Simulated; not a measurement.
CH5MgNO, SMILES C[O][Mg][NH2]: vertical energies of changing the electron count, run with the DFT code, driven from Python.

Script `ch5mgno.py`:
```python
"""Vertical ionisation energy and electron affinity of CH5MgNO."""

from dataclasses import dataclass

import dft as az


@dataclass(frozen=True)
class RunConfig:
    basis: str = "def2-SVPD"
    method: str = "MP2"


opts = RunConfig()


def energy(molecule, charge=0, unpaired=0):
    calc = (
        molecule.calculation()
        .basis(gaussian=opts.basis)
        .correlation(opts.method)
    )
    if charge:
        calc = calc.charge(charge)
    if unpaired:
        calc = calc.spin("collinear", total=unpaired)
    report = calc.run(threads=1, pin="off").report
    if report["published_state_doubts"]:
        print("  doubts:", report["published_state_doubts"])
    return report["free_energy_ev"]

system = (
    az.Crystal.molecule()
    .atom("C", (0.7851, 1.2939, -1.0794))
    .atom("O", (1.5084, 0.249, -0.6918))
    .atom("Mg", (0.2458, -0.8605, 0.4107))
    .atom("N", (-0.9315, -2.0084, 1.5808))
    .atom("H", (1.35, 2.0094, -1.7393))
    .atom("H", (0.3796, 1.9045, -0.1975))
    .atom("H", (-0.1078, 0.9792, -1.6713))
    .atom("H", (-1.7909, -2.2284, 0.9771))
    .atom("H", (-1.3501, -1.385, 2.3937))
)

# total-energy differences at one geometry
parent = energy(system, 0, 0)
cation = energy(system, 1, 1)
print(f"E(N)   = {parent:.5f} eV")
print(f"E(N-1) = {cation:.5f} eV  (1 unpaired)")
print(f"vertical ionisation energy {cation - parent:.3f} eV")
anion = energy(system, -1, 1)
print(f"E(N+1) = {anion:.5f} eV  (1 unpaired)")
print(f"vertical electron affinity {parent - anion:.3f} eV" + ("" if anion < parent else " (unbound in this basis)"))
print(f"fundamental gap IP - EA = {cation + anion - 2 * parent:.3f} eV")
```

What does it cost to change the electron count at this fixed geometry?

At this unrelaxed geometry removing an electron costs 9.36 eV and adding one releases 0.01 eV.

What the script printed:

```console
$ python ch5mgno.py
E(N)   = -10070.93534 eV
E(N-1) = -10061.57541 eV  (1 unpaired)
vertical ionisation energy 9.360 eV
E(N+1) = -10070.94580 eV  (1 unpaired)
vertical electron affinity 0.010 eV
fundamental gap IP - EA = 9.349 eV
```

Total energies depend on the basis set; only differences at equal settings carry meaning. The geometry is a force-field or estimated start, not a minimum of this method, and the basis set is short of its limit. All parts are taken at fixed geometry, without zero-point energy. At an unrelaxed start these energies can be a whole eV from those at the minimum, and a small affinity can change sign. Timing: 40 s on 1 thread of Intel(R) Xeon(R) Processor @ 2.30GHz, on a shared host, peak memory 0.45 GiB.
